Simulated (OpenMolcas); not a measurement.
# Hf³⁺ among point charges: CASSCF and CASPT2 levels and susceptibility

Aim: the splitting of the states of Hf³⁺ in the field of 6 point charges, its lowest levels with spin-orbit coupling and its magnetic susceptibility.

Program: OpenMolcas 26.06. Level of theory: state-averaged CASSCF and CASPT2, spin-orbit coupling by RASSI with atomic mean-field integrals. These are calculated values, not measurements, unless marked.

## (1) The atom as given

```
Species                           : Hf³⁺ (hafnium, Z = 72, 69 electrons)
Basis                             : ANO-RCC-VTZP [8s7p5d3f2g1h], 104 functions
Scalar Hamiltonian                : DKH2, point nucleus
Inactive shells                   : 1s 2s 2p 3s 3p 3d 4s 4p 4d 4f 5s 5p
Active space                      : 1 electron in 5 orbitals (5d)
Some configurations of this space : 5d
Orbitals                          : optimised for each spin and parity, averaged over all roots
```

Outer shells as boxes (Hund's rule):

5d
```
5d [↑ ][  ][  ][  ][  ]
```

The ion sits among 6 point charges of -0.75 e arranged as a trigonal antiprism (D3d), 2.11 Å from the ion, with a polar angle of 61.9° against the regular 54.74°.

The work runs as a chain of OpenMolcas steps in one folder; each step below is one input file. Labels, J, g values, rates, χT and fits are worked out afterwards by a script from the matrices that RASSI stores. The input lists half of the charges; inversion (Group=XYZ) makes the rest.

## (2) One- and two-electron integrals

Input file a.inp:

```
&GATEWAY
Coord
1

Hf 0.0 0.0 0.0
Basis=ANO-RCC-VTZP
Group=XYZ
NoMove
AngMom=0.0 0.0 0.0
AMFI
XField
3 Angstrom 0
0.000000 1.860441 0.995419 -0.750000
1.611189 -0.930221 0.995419 -0.750000
1.611189 0.930221 -0.995419 -0.750000
&SEWARD
```

Run with:

```sh
$ OMP_NUM_THREADS=1 MOLCAS_MEM=1689 MOLCAS_PROJECT=a pymolcas a.inp > a.log
```

What it wrote:

```text
Basis set label: HF.ANO-RCC...8S7P5D3F2G1H.

      Electronic valence basis set:
      ------------------
      Associated Effective Charge  72.000000 au
      Associated Actual Charge     72.000000 au
      Nuclear Model: Point charge

      Shell  nPrim  nBasis  Cartesian Spherical Contaminant
         s      24       8        X
         p      21       7        X
         d      15       5                 X
         f      11       3                 X
         g       4       2                 X
         h       2       1                 X
                  Relativistic Douglas-Kroll-Hess integrals:
                    - DKH order of Hamiltonian: 2
                    - DKH order of Properties : 0
                  Atomic mean-field integrals
```

## (3) CASSCF: doublets of even parity, 5 roots

Input file a.inp:

```
&RASSCF
FileOrb=start.orb
Symmetry=1
Spin=2
nActEl=1 0 0
Inactive=15 19
Ras2=5 0
CIRoot=5 5 1
SDav=5
CIMx=300
Iter=120 100
PrWF=0.3
OrbListing=Nothing
MaxOrb=0
>>> COPY $Project.JobIph JOB001
```

start.orb holds the contracted functions of the basis, ordered by shell, or the orbitals of the step before.

What it wrote, shortened:

```text
[...]
      Number of active orbitals                  5
[...]
      Spin quantum number                      0.5
[...]
      Active orbitals                            5   0
[...]
      Number of CSFs                             5
      Number of root(s) required                 5
[...]
      Convergence after 21 iterations
[...]
      Natural orbitals and occupation numbers for root  1
      sym 1:   0.000000  -0.000000   1.000000   0.000000   0.000000
      Natural orbitals and occupation numbers for root  2
      sym 1:   1.000000   0.000000  -0.000000   0.000000   0.000000
      Natural orbitals and occupation numbers for root  3
      sym 1:  -0.000000   1.000000  -0.000000   0.000000  -0.000000
::    RASSCF root number  1 Total energy: -15065.94119519
::    RASSCF root number  2 Total energy: -15065.92239873
::    RASSCF root number  3 Total energy: -15065.92239869
::    RASSCF root number  4 Total energy: -15065.88399894
::    RASSCF root number  5 Total energy: -15065.88399893
```

## (4) State interaction with spin-orbit coupling

Input file a.inp:

```
&RASSI
NrOfJobIphs=1 5
1 2 3 4 5
IphNames
JOB001
EJob
SpinOrbit
DIPRint=1.0
SOCoupling=1000.0
Subsets=2
Property=9
'ANGMOM' 1 'ANGMOM' 2 'ANGMOM' 3 'MLTPL  1' 1 'MLTPL  1' 2 'MLTPL  1' 3
'AMFI' 1 'AMFI' 2 'AMFI' 3
SOProperty=3
'ANGMOM' 1 'ANGMOM' 2 'ANGMOM' 3
```

What it wrote, shortened:

```text
SPIN-FREE ENERGIES:
  (Shifted by EMIN (a.u.) =     -15065.9411951897)
 SF State       Relative EMIN(au)   Rel lowest level(eV)    D:o, cm**(-1)      L_eff
     1             0.0000000000        0.0000000000              0.0000         1.9
     2             0.0187964644        0.5114778541           4125.3471         2.0
     3             0.0187964994        0.5114788061           4125.3548         2.0
     4             0.0571962523        1.5563893122          12553.1264         2.0
     5             0.0571962638        1.5563896259          12553.1289         2.0
     Dipole printing threshold changed to   1.00000000E+00
Eigenvalues of complex Hamiltonian:
   -----------------------------------
  (Shifted by EMIN (a.u.) =     -15065.9411951897)
 SO State       Relative EMIN(au)   Rel lowest level(eV)    D:o, cm**(-1)     J-value
     1            -0.0038677686        0.0000000000              0.0000         1.6
     2            -0.0038677686        0.0000000000              0.0000         1.6
     3             0.0157841004        0.5347545988           4313.0867         1.3
     4             0.0157841004        0.5347545988           4313.0867         1.3
     5             0.0212481399        0.6834386888           5512.3048         2.0
     6             0.0212481399        0.6834386888           5512.3048         2.0
     7             0.0556602794        1.6198407070          13064.8964         1.7
     8             0.0556602794        1.6198407070          13064.8964         1.7
     9             0.0631607289        1.8239383347          14711.0548         1.4
    10             0.0631607289        1.8239383347          14711.0548         1.4
Weights of the five most important spin-orbit-free states for each spin-orbit state.
[...]
```

These steps: 3.8 s of run time, 1 thread of Arm Neoverse V2, shared host.

Spin-free states, with their symmetry labels:

```
state  degeneracy  E (cm-1)  free-ion L (%)
  2A1           1         0         D (100)
   2E           2      4125         D (100)
   2E           2     12553         D (100)
```

With spin-orbit coupling:

```
E (cm-1)  Degeneracy  Label  2S+1               g
     0.0           2   E1/2     2  0.14 0.14 1.64
    4313           2   E3/2     2  0.00 0.00 1.62
    5512           2   E1/2     2  0.96 1.69 1.69
   13065           2   E3/2     2  0.00 0.00 1.59
   14711           2   E1/2     2  0.17 0.17 4.68
```

Principal g values are given for doublets only; a zero marks a field direction without first-order Zeeman splitting.

Powder χT (cm³ K/mol): 0.09 at 2 K, 0.09 at 5 K, 0.09 at 10 K, 0.09 at 20 K, 0.09 at 50 K, 0.10 at 100 K, 0.10 at 150 K, 0.11 at 200 K, 0.12 at 250 K, 0.12 at 300 K.

## (5) CASPT2: IPEA 0.25, imaginary shift 0.1 (closed shells correlated: 4f 5s 5p)

Input file a.inp:

```
>>> COPY JOB001 $Project.JobIph
&CASPT2
Multistate=5 1 2 3 4 5
NoMult
Frozen=14 9
IPEA=0.25
Imaginary=0.1
MaxIter=60
WThr=0.0 0.3 0.05
PrWF=0.5
NoMix
```

What it wrote:

```text
Orbital specifications:
      -----------------------

      Symmetry species                           1   2
                                                ag  au
      Frozen orbitals                           14   9
      Inactive orbitals                          1  10
      Active orbitals                            5   0
      Secondary orbitals                        31  34
      Deleted orbitals                           0   0
      Number of basis functions                 51  53
Type of calculation                        SS-CASPT2
      Fock operator                              state-specific
      IPEA shift                                 0.25
      Real shift                                 0.00
      Imaginary shift                            0.10
      The input orbitals will be transformed to quasi-canonical
Reference energy:      -15065.9411951897
      E2 (Non-variational):      -1.1170558695
      Shift correction:          -0.0001833874
      E2 (Variational):          -1.1172392568
      Total energy:          -15067.0584344466
      Residual norm:              0.0000002799
      Reference weight:           0.89532
      Contributions to the CASPT2 correlation energy
      Active & Virtual Only:          0.0000000002
      One Inactive Excited:          -0.0546475396
      Two Inactive Excited:          -1.0624083300
Reference energy:      -15065.9223987253
      E2 (Non-variational):      -1.1177252191
      Shift correction:          -0.0001833795
      E2 (Variational):          -1.1179085987
      Total energy:          -15067.0403073240
      Residual norm:              0.0000003465
      Reference weight:           0.89530
      Contributions to the CASPT2 correlation energy
      Active & Virtual Only:          0.0000000003
      One Inactive Excited:          -0.0576300686
      Two Inactive Excited:          -1.0600951509
::    CASPT2 Root  1     Total energy: -15067.05843445
::    CASPT2 Root  2     Total energy: -15067.04030732
::    CASPT2 Root  3     Total energy: -15067.04070958
::    CASPT2 Root  4     Total energy: -15067.00363186
::    CASPT2 Root  5     Total energy: -15067.00322646
```

This run took 2.1 s in all on 1 thread of Arm Neoverse V2, shared host.

SS-CASPT2: lowest energy less the reference's lowest, -1.1172 hartree; reference weights 0.895.

Spin-free states, with their symmetry labels:

```csv
state,degeneracy,E (cm-1),free-ion L (%)
2A1,1,0,D (100)
2E,2,3934,D (100)
2E,2,12072,D (100)
```

With spin-orbit coupling:

| E (cm-1) | Degeneracy | Label | 2S+1 | g |
| --- | --- | --- | --- | --- |
| 0 | 2 | E1/2 | 2 | 0.08 0.08 1.62 |
| 4130 | 2 | E3/2 | 2 | 0.00 0.00 1.62 |
| 5380 | 2 | E1/2 | 2 | 0.92 1.75 1.75 |
| 12640 | 2 | E3/2 | 2 | 0.00 0.00 1.64 |
| 14270 | 2 | E1/2 | 2 | 0.18 0.18 4.70 |

Powder χT (cm³ K/mol): 0.08 at 2 K, 0.08 at 5 K, 0.08 at 10 K, 0.08 at 20 K, 0.09 at 50 K, 0.09 at 100 K, 0.10 at 150 K, 0.11 at 200 K, 0.11 at 250 K, 0.12 at 300 K.

## (6) The methods side by side

A. CASSCF
B. SS-CASPT2, IPEA 0.25, imaginary shift 0.1 (closed shells correlated: 4f 5s 5p)

```csv
method,ground state,first state of that spin (cm-1),first gap with spin-orbit (cm-1),χT at 300 K
A,2A1,2E 4125,4313.1,0.12
B,2A1,2E 3934,4130.6,0.12
```

## (7) Outcome

```
                                            quantity                                                                           value
                                              method  SS-CASPT2, IPEA 0.25, imaginary shift 0.1 (closed shells correlated: 4f 5s 5p)
                              spin-free ground state                                                 2A1, 1-fold in its orbital part
first state of the same spin within the active space                                                                 2E at 3930 cm⁻¹
                                        lowest level                                               2-fold E1/2, g = 0.08, 0.08, 1.62
                                          next level                                                                     4130.6 cm⁻¹
                                         χT at 300 K                                                                  0.12 cm³ K/mol
                           effective moment at 300 K                                                                         0.98 μB
```

Cost by method:

```
                                                 method  time of its own steps  time with the reference
                                              A. CASSCF                  3.8 s                    3.8 s
B. SS-CASPT2, IPEA 0.25, imaginary shift 0.1, +4f 5s 5p                  2.1 s                    5.9 s
```

Times are of one thread on a shared host.

What this shows: The spin-free ground state (2A1) comes to 100 % from free-ion D terms and keeps the highest spin of the shell. χT at 300 K is 0.12, against 0.38 cm³ K/mol for the spin alone, so orbital moment lowers it. CASPT2 does not keep the components of a term degenerate, and the means are used. The field of point charges can differ much from that of real complexes. Point charges carry no covalency, so the field is a model and not that of real ligands.
